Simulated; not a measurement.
# TiSn3O8: a closer look at a trial structure, part 4 of 4

This session takes a relaxed cell of TiSn3O8 and sets out to compute bands, density of states and charges, tighten the relaxation and compute its phonons.

DFT PBE, scalar-relativistic, plane waves, PAW. Earlier steps stand in the parts before.

### Step 6. Changing settings: mp_grid.shift [0.5, 0.5, 0.5]

input.yaml

```yaml
crystal:
  lattice:
    - [3.3753453871, -3.3812878621, 0.0]
    - [3.3753453871, 3.3812878621, 0.0]
    - [0.0, 0.0, 6.3607068435]
  atoms:
    - { symbol: Ti, position: [0.0, 0.0, 0.0] }
    - { symbol: Sn, position: [0.0, 0.0, 0.5] }
    - { symbol: Sn, position: [0.5, 0.5, 0.2453212844] }
    - { symbol: Sn, position: [0.5, 0.5, 0.7546787156] }
    - { symbol: O, position: [0.7030790786, 0.7030790786, 0.0] }
    - { symbol: O, position: [0.6937910279, 0.6937910279, 0.5] }
    - { symbol: O, position: [0.8103552278, 0.1896447722, 0.2383681136] }
    - { symbol: O, position: [0.8103552278, 0.1896447722, 0.7616318864] }
    - { symbol: O, position: [0.2969209214, 0.2969209214, 0.0] }
    - { symbol: O, position: [0.3062089721, 0.3062089721, 0.5] }
    - { symbol: O, position: [0.1896447722, 0.8103552278, 0.2383681136] }
    - { symbol: O, position: [0.1896447722, 0.8103552278, 0.7616318864] }
basis:
  ecutwfc: 420
kpoints:
  mp_grid: { grid: [6, 6, 4], shift: [0.5, 0.5, 0.5] }
hamiltonian:
  xc: pbe
scf:
  occupations: { method: fixed }
output:
  forces: true
  eigenvalues: true
  stress: true
```

Started as:

```
> dft run input.yaml --threads 4 --pin off --max-ram 8192MiB --backend cpu --events-out ev --progress --plain --runs-dir out
```

The program printed, shortened:

```text
Warning: RAYON_NUM_THREADS=4 ignored (pool sized by the plan → 4); use --threads N
[...]
Pseudopotentials: kind: paw
Pseudopotential: Ti, paw, valence charge 12, recommended cutoff 420 eV (normal), Ti.paw
Pseudopotential: Sn, paw, valence charge 14, recommended cutoff 420 eV (normal), Sn.paw
Pseudopotential: O, paw, valence charge 6, recommended cutoff 420 eV (normal), O.paw
Functional definition: PBE
[...]
Crystal: 12 atoms, lattice volume = 145.190 Å³
[...]
  atom   5  O     -0.00010992     0.00000000     0.00000000
  atom   6  O     -0.00064534     0.00000000    -0.00000000
  atom   7  O     -0.00000000     0.00009184    -0.00013103
  atom   8  O     -0.00000000     0.00009184     0.00013103
[...]
--- Stress (GPa, compression-positive) ---
        0.005039       0.000000       0.000000
        0.000000      -0.005358       0.000000
        0.000000       0.000000       0.003471
  P = ⅓ Tr σ = 0.0011 GPa (0.011 kbar)
--- Band table (eV; the first three rows and the last of 24) ---
[...]
```

Wall time 4 s (4 threads of Arm Neoverse V1, shared host); peak memory 0.61 GiB.

| run | ending | energy change | pressure (GPa) | gap (eV) | force (eV/Å) | cycles | time |
| --- | --- | --- | --- | --- | --- | --- | --- |
| step 5 | converged | 0 | 0.0 | 1.76 | 0.00 | 37 | 41 s |
| variant | converged | 0.0 meV/atom | 0.0 | 2.01 | 0.00 | 8 | 4 s |

Changing the k-point mesh moves the energy by 0.0 meV/atom, and the gap on the mesh goes from 1.76 to 2.01 eV. The energy is not variational in the mesh, so the sign tells nothing. A gap read on a mesh depends on which points the mesh holds, and a coarse mesh shifts the density too.

### Step 7. Phonons on a q mesh

input.yaml

```yaml
crystal:
  lattice:
    - [3.3753453871, -3.3812878621, 0.0]
    - [3.3753453871, 3.3812878621, 0.0]
    - [0.0, 0.0, 6.3607068435]
  atoms:
    - { symbol: Ti, position: [0.0, 0.0, 0.0] }
    - { symbol: Sn, position: [0.0, 0.0, 0.5] }
    - { symbol: Sn, position: [0.5, 0.5, 0.2453212844] }
    - { symbol: Sn, position: [0.5, 0.5, 0.7546787156] }
    - { symbol: O, position: [0.7030790786, 0.7030790786, 0.0] }
    - { symbol: O, position: [0.6937910279, 0.6937910279, 0.5] }
    - { symbol: O, position: [0.8103552278, 0.1896447722, 0.2383681136] }
    - { symbol: O, position: [0.8103552278, 0.1896447722, 0.7616318864] }
    - { symbol: O, position: [0.2969209214, 0.2969209214, 0.0] }
    - { symbol: O, position: [0.3062089721, 0.3062089721, 0.5] }
    - { symbol: O, position: [0.1896447722, 0.8103552278, 0.2383681136] }
    - { symbol: O, position: [0.1896447722, 0.8103552278, 0.7616318864] }
basis:
  ecutwfc: 420
kpoints:
  mp_grid: { grid: [6, 6, 4] }
hamiltonian:
  xc: pbe
scf:
  occupations: { method: fixed }
output:
  eigenvalues: true
phonons:
  method: dfpt
  dielectric: true
  rigid_motions: translations
  qmesh: [2, 2, 1]
  temperatures: { t_max: 1000, t_step: 100 }
  qpath:
    path:
      - [[0.0, 0.0, 0.0], [-0.5, 0.5, 0.0], [-0.49912204, 0.50087796, 0.0]]
      - [[0.49912204, 0.49912204, 0.0], [0.0, 0.0, 0.0], [0.0, 0.0, 0.5], [0.49912204, 0.49912204, 0.5]]
      - [[-0.49912204, 0.50087796, 0.5], [-0.5, 0.5, 0.5], [-0.5, 0.5, 0.0]]
      - [[0.0, 0.0, 0.0], [0.0, 0.5, 0.0], [0.0, 0.5, 0.5], [0.0, 0.0, 0.5], [-0.5, 0.5, 0.5]]
    npoints: 8
```

Started as:

```
> dft run input.yaml --threads 4 --pin off --max-ram 8192MiB --backend cpu --events-out ev --progress --plain --runs-dir out
```

The program printed, shortened:

```text
Warning: phonons: the dynamical matrix that this run interpolates holds no multipole term above the dipole-dipole one, and a site of this crystal is no centre of inversion, so its interpolated transverse optical and acoustic branches and sound speeds can stay off near Gamma, and the [...]
Warning: RAYON_NUM_THREADS=4 ignored (pool sized by the plan → 4); use --threads N
[...]
Pseudopotentials: kind: paw
Pseudopotential: Ti, paw, valence charge 12, recommended cutoff 420 eV (normal), Ti.paw
Pseudopotential: Sn, paw, valence charge 14, recommended cutoff 420 eV (normal), Sn.paw
Pseudopotential: O, paw, valence charge 6, recommended cutoff 420 eV (normal), O.paw
Functional definition: PBE
[...]
WARN: field response: ε∞ stands inside a basis, on 6×6×4 points; the force constants stand on the 6×6×4 k-mesh, whose period is 13.65 times the interband length at k = (0.0000, 0.0000, 0.0000), direct gap 1.860 eV, under 14: take them and everything formed from them as unconverged, and [...]
        561.96      1            30.0720
        615.82      1            10.4883
        665.42      1             0.0000
        669.99      1           106.9427
        718.57      1             0.0000
--- Phonons (arbitrary-q DFPT): 3 irreducible q on the 2×2×1 mesh ---
[...]
  sum rule: each row above includes the acoustic sum rule's correction from the zone centre's row sums; it moved no ω² by more than (1.48 cm⁻¹)²
  mesh force constants: q→R imaginary residual 9.14e-18; ASR residual 1.288e-4 → 0.000e0 eV/Å²; symmetrization residual 2.132e-14 eV/Å²
  interpolated dispersion: 93 rows × 36 modes
  density of states and harmonic sums: on the 14×14×10 q-mesh, interpolated from the force constants of a 2×2×1 supercell (with the dipole–dipole term)
  largest difference from the sums on the solved wave vectors: F 1.14e-1 eV, S 1.76e-4 and C_V 6.04e-5 eV/K
[...]
```

It took 21 min on 4 threads of Arm Neoverse V1, shared host; peak memory 3.5 GiB.

Frequencies at the path's corners, from the force constants of the 2×2×1 mesh (cm⁻¹):

```
point                                                                                                                                      frequencies
    Y    76 78 100 101 109 116 182 183 208 214 229 235 250 252 268 278 298 348 349 352 385 398 451 458 463 466 475 492 506 525 546 564 638 669 703 710
   C0    76 78 100 101 109 116 182 183 208 214 229 235 250 252 268 278 298 348 349 352 385 398 451 458 463 466 475 492 506 525 546 564 638 669 703 710
   Σ0    76 78 100 101 109 116 182 183 208 214 229 235 250 252 268 278 298 348 349 352 385 398 451 458 463 466 475 492 506 525 546 564 638 669 703 710
    Z    31i 37 90 108 180 181 182 183 205 220 221 226 242 251 273 278 284 290 329 351 375 436 460 489 494 496 503 534 536 560 560 570 630 668 686 694
   A0   58i 63 109 111 194 202 203 205 205 208 227 239 246 251 252 277 298 308 314 316 368 420 440 441 473 479 499 504 508 520 550 560 645 671 698 701
   E0   58i 63 109 111 194 202 203 205 205 208 227 239 246 251 252 277 298 308 314 316 368 420 440 441 473 479 499 504 508 520 550 560 645 671 698 701
    T   58i 63 109 111 194 202 203 205 205 208 227 239 246 251 252 277 298 308 314 316 368 420 440 441 473 479 499 504 508 520 550 560 645 671 698 701
    S  100 106 109 111 138 152 154 166 185 218 221 233 250 259 270 272 317 348 353 359 372 386 433 450 450 464 497 503 532 557 596 605 613 644 714 718
    R  116 119 121 146 148 160 163 188 205 214 227 237 238 252 279 284 297 313 315 319 368 422 432 443 451 473 491 501 552 584 584 594 649 660 685 698
```

Phonon density of states in bins of 40 cm⁻¹:

(bin centre (cm⁻¹), share of modes (%)): (-40, 0.0), (0, 0.1), (40, 1.2), (80, 3.6), (120, 7.8), (160, 6.8), (200, 8.8), (240, 8.5), (280, 9.5), (320, 5.7), (360, 5.4), (400, 2.9), (440, 7.1), (480, 7.2), (520, 6.2), (560, 5.4), (600, 3.1), (640, 3.4), (680, 3.8), (720, 3.4)

With imaginary modes the harmonic sums leave part of the spectrum out, so they are not quoted.

### Step 8. Results

The summary covers parts 1 to 4.

```
                                                quantity                          value
                                                     gap  1.76 eV, indirect on the path
highest frequency on the q mesh (Γ without the LO field)                       719 cm⁻¹
```

What this shows: It has a gap of 1.76 eV, with the valence top at Γ and the conduction bottom at Y on the path. Of the projected weight, the top eV of the valence band is O 2p (98 %), and the lowest eV of the conduction band Ti 3d (75 %). On the 2×2×1 q mesh all modes are real. Between the mesh points the interpolation dips to 58i cm⁻¹, which a finer mesh would have to confirm. The q mesh is coarse, so values between its points are rough.

Spin-orbit coupling is left out, though the cell holds Sn; it can move the gap. A log calls its force constants unconverged on the k mesh, so modes and the static dielectric constant formed from them are rough.
